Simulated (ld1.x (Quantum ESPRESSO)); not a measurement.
# An RRKJ potential for erbium, from input to tests

Task: generate the file, and judge it by its errors in other configurations, its logarithmic derivatives, its ghosts and its cutoff.

The numbers are computed with ld1.x (Quantum ESPRESSO) 7.5 (PBE, scalar-relativistic, spin-unpolarised reference atom).

## 1. Settings

The settings as typed:

```
element                        : erbium (Er, Z = 68)
type                           : norm-conserving RRKJ (Kleinman–Bylander form)
frozen core                    : [Kr] 4d10
valence charge                 : 22
reference configuration        : 4f12 5s2 5p6 5d0 6s1.75 6p0 (charge +0.25)
partial waves                  : 5p (bound): rc 1.70 bohr; 5d (bound, empty): rc 3.40 bohr; 4f (bound): rc 0.90 bohr; 5s (bound): rc 1.10 bohr
occupied shells without a wave : 6s
local potential                : the s channel
core correction                : not asked for
```

An earlier all-electron run gives the scale for the radii.

All-electron outer shells of the reference configuration (PBE, scalar-relativistic, ld1.x):

```tsv
shell	level (eV)	outermost node (bohr)	outermost maximum (bohr)
4p	-316.08	0.27	0.49
4d	-166.87	0.25	0.51
5s	-53.40	0.60	1.11
5p	-27.92	0.65	1.28
6s	-5.07	1.52	3.30
4f	-4.66	–	0.51
5d	-2.23	0.73	2.08
6p	-2.14	1.86	4.51
```

## 2. Generation

File Er.in:

```
 &input
   title='Er', zed=68., rel=1, dft='PBE', iswitch=3,
   config='[Xe] 4f12 5d0 6s1.75 6p0',
   nld=4, rlderiv=3.70, eminld=-6.0, emaxld=5.0, deld=0.02
 /
 &inputp
   pseudotype=2, tm=.false., lloc=0,
   nlcc=.false.,
   file_pseudopw='Er.UPF', file_wfcaegen='ae.wfc', file_wfcncgen='nc.wfc', file_beta='beta', file_chi='chi'
 /
4
5P  2  1   6.00   0.00  1.70  1.70  0.0
5D  3  2   0.00   0.00  3.40  3.40  0.0
4F  4  3  12.00   0.00  0.90  0.90  0.0
5S  1  0   2.00   0.00  1.10  1.10  0.0
 &test
   configts(1)='4f12 5s2 5p6 5d0 6s1.75 6p0'
 /
```

On the command line:

```bash
$ ld1.x < Er.in > Er.out
```

The output, Er.out (without the banner and most projector matrices):

```text
     Program LD1 v.7.5
     --------------------------- All-electron run ----------------------------

     Er
     scalar relativistic calculation

     atomic number is 68.00
     dft =PBE   lsd =0 sic =0 latt =0  beta=0.20 tr2=1.0E-14
     Exchange-correlation= PBE
                           (   1   4   3   4   0   0   0)
     mesh =1267 r(mesh) = 100.03222 a.u. xmin = -7.00 dx = 0.01250
     1 Ry =  13.60569312 eV, c = 137.03599908

     n l     nl                  e(Ry)          e(Ha)          e(eV)
     1 0     1S 1( 2.00)     -4217.2513     -2108.6256    -57378.6269
     2 0     2S 1( 2.00)      -708.5673      -354.2837     -9640.5496
     2 1     2P 1( 6.00)      -626.6536      -313.3268     -8526.0567
     3 0     3S 1( 2.00)      -158.8484       -79.4242     -2161.2432
     3 1     3P 1( 6.00)      -133.9357       -66.9678     -1822.2879
     4 0     4S 1( 2.00)       -31.4223       -15.7111      -427.5218
     4 1     4P 1( 6.00)       -23.2311       -11.6155      -316.0751
     3 2     3D 1(10.00)      -102.7763       -51.3881     -1398.3423
     5 0     5S 1( 2.00)        -3.9248        -1.9624       -53.3990
     5 1     5P 1( 6.00)        -2.0521        -1.0261       -27.9208
     4 2     4D 1(10.00)       -12.2646        -6.1323      -166.8687
     4 3     4F 1(12.00)        -0.3424        -0.1712        -4.6590
     5 2     5D 1( 0.00)        -0.1638        -0.0819        -2.2283
     6 0     6S 1( 1.75)        -0.3725        -0.1863        -5.0684
     6 1     6P 1( 0.00)        -0.1574        -0.0787        -2.1416

     final scf error:  5.5E-15 reached in  30 iterations

     Etot =  -26172.664065 Ry,  -13086.332032 Ha, -356097.235477 eV

     Ekin =   28379.512122 Ry,   14189.756061 Ha,  386122.932911 eV
     Encl =  -64230.029026 Ry,  -32115.014513 Ha, -873894.064208 eV
     Eh   =   10233.045831 Ry,    5116.522916 Ha,  139227.681291 eV
     Exc  =    -555.192992 Ry,    -277.596496 Ha,   -7553.785470 eV

     normalization and overlap integrals

     s(1S/1S) =  1.000000  <r> =   0.0204  <r2> =    0.0006  r(max) =   0.0128
     s(2S/2S) =  1.000000  <r> =   0.0865  <r2> =    0.0088  r(max) =   0.0728
     s(2P/2P) =  1.000000  <r> =   0.0767  <r2> =    0.0072  r(max) =   0.0596
     s(3S/3S) =  1.000000  <r> =   0.2253  <r2> =    0.0580  r(max) =   0.2081
     s(3P/3P) =  1.000000  <r> =   0.2245  <r2> =    0.0584  r(max) =   0.2030
     s(4S/4S) =  1.000000  <r> =   0.5081  <r2> =    0.2915  r(max) =   0.4750
     s(4P/4P) =  1.000000  <r> =   0.5391  <r2> =    0.3307  r(max) =   0.4931
     s(3D/3D) =  1.000000  <r> =   0.2038  <r2> =    0.0487  r(max) =   0.1662
     s(5S/5S) =  1.000000  <r> =   1.2532  <r2> =    1.7706  r(max) =   1.1113
     s(5P/5P) =  1.000000  <r> =   1.4964  <r2> =    2.5575  r(max) =   1.2751
     s(4D/4D) =  1.000000  <r> =   0.5838  <r2> =    0.3958  r(max) =   0.5120
     s(4F/4F) =  1.000000  <r> =   0.8313  <r2> =    0.9701  r(max) =   0.5120
     s(5D/5D) =  1.000000  <r> =   3.3225  <r2> =   14.0993  r(max) =   2.0761
     s(6S/6S) =  1.000000  <r> =   3.9061  <r2> =   17.3543  r(max) =   3.2969
     s(6P/6P) =  1.000000  <r> =   5.4800  <r2> =   34.4165  r(max) =   4.5064

     ------------------------ End of All-electron run ------------------------

     --------------------- Generating NC pseudopotential ---------------------

      Generating local pot.: lloc=0, matching radius rcloc =   1.1000

      Wfc   5P  rcut= 1.700  Estimated cut-off energy=       61.87 Ry
      This function has    0 nodes for 0 < r <    1.700

      Wfc   5D  rcut= 3.423  Estimated cut-off energy=       19.83 Ry
      This function has    0 nodes for 0 < r <    3.423

      Wfc   4F  rcut= 0.910  Estimated cut-off energy=      356.77 Ry
      This function has    0 nodes for 0 < r <    0.910

     ------------------- End of pseudopotential generation -------------------

     [... the all-electron block is printed once more ...]


     Computing logarithmic derivative in   3.71271
     Message from routine compute phi:
     negative determinant

      ld=  -0.727187 f2ae -1.827361 faenor  0.607197
     Message from routine compute phi:
     negative determinant

      ld=  -0.184253 f2ae  0.096466 faenor  0.574311
     Computing logarithmic derivative in   3.71271
     Computing the partial wave expansion
       no projector for channel:   0
     R is outside the sphere for l=    1 j= 0.00
     R is outside the sphere for l=    2 j= 0.00
     R is outside the sphere for l=    3 j= 0.00

     ---------------------- Testing the pseudopotential ----------------------

     Er
     scalar relativistic calculation

     atomic number is 68.00   valence charge is 22.00
     dft =PBE   lsd =0 sic =0 latt =0  beta=0.20 tr2=1.0E-14
     mesh =1267 r(mesh) = 100.03222 xmin = -7.00 dx = 0.01250

     n l     nl             e AE (Ry)        e PS (Ry)    De AE-PS (Ry)
     4 3     4F   1(12.00)       -0.34243       -0.34242       -0.00001
     1 0     5S   1( 2.00)       -3.92476       -3.92481        0.00006
     2 1     5P   1( 6.00)       -2.05214       -2.05215        0.00001
     3 2     5D   1( 0.00)       -0.16378       -0.16378        0.00000
     2 0     6S   1( 1.75)       -0.37252       -0.37533        0.00281
     3 1     6P   1( 0.00)       -0.15741       -0.15768        0.00027

     eps = 3.2E-15  iter =  9

     Etot =  -26172.664065 Ry,  -13086.332032 Ha, -356097.235477 eV
     Etotps =  -375.722156 Ry,    -187.861078 Ha,   -5111.960354 eV

     Ekin =     462.854765 Ry,     231.427383 Ha,    6297.459898 eV
     Encl =    -727.695495 Ry,    -363.847748 Ha,   -9900.801599 eV
     Ehrt =     361.737144 Ry,     180.868572 Ha,    4921.684575 eV
     Ecxc =     -36.186335 Ry,     -18.093168 Ha,    -492.340173 eV
     Epseu=    -436.432235 Ry,    -218.216117 Ha,   -5937.963056 eV

     ---------------------- End of pseudopotential test ----------------------
```

It took 5.8 s on 1 thread of Neoverse-V2, shared host. This counts the later configuration tests of the new file too.

Partial waves on a coarse radial grid (AE all-electron, PS pseudo):

| r (bohr) | 4f AE | 4f PS |
| --- | --- | --- |
| 0.170 | 0.3545 | 0.0772 |
| 0.340 | 0.9499 | 0.6797 |
| 0.510 | 1.1181 | 1.2674 |
| 0.680 | 1.0337 | 1.1285 |
| 0.850 | 0.8816 | 0.8831 |
| 1.020 | 0.7324 | 0.7324 |
| 1.190 | 0.6044 | 0.6044 |
| 1.360 | 0.4991 | 0.4991 |
| 1.530 | 0.4137 | 0.4137 |
| 1.700 | 0.3447 | 0.3447 |
| 1.870 | 0.2889 | 0.2889 |
| 2.040 | 0.2436 | 0.2436 |
| 2.210 | 0.2066 | 0.2066 |
| 2.380 | 0.1764 | 0.1764 |
| 2.550 | 0.1514 | 0.1514 |
| 2.720 | 0.1307 | 0.1307 |
| 2.890 | 0.1134 | 0.1134 |
| 3.060 | 0.0989 | 0.0989 |
| 3.230 | 0.0866 | 0.0866 |
| 3.400 | 0.0761 | 0.0761 |
| 3.570 | 0.0671 | 0.0671 |
| 3.740 | 0.0594 | 0.0594 |
| 3.910 | 0.0526 | 0.0526 |
| 4.080 | 0.0467 | 0.0467 |
| 4.250 | 0.0416 | 0.0416 |
| 4.420 | 0.0370 | 0.0370 |

[end of part 1 of 2]
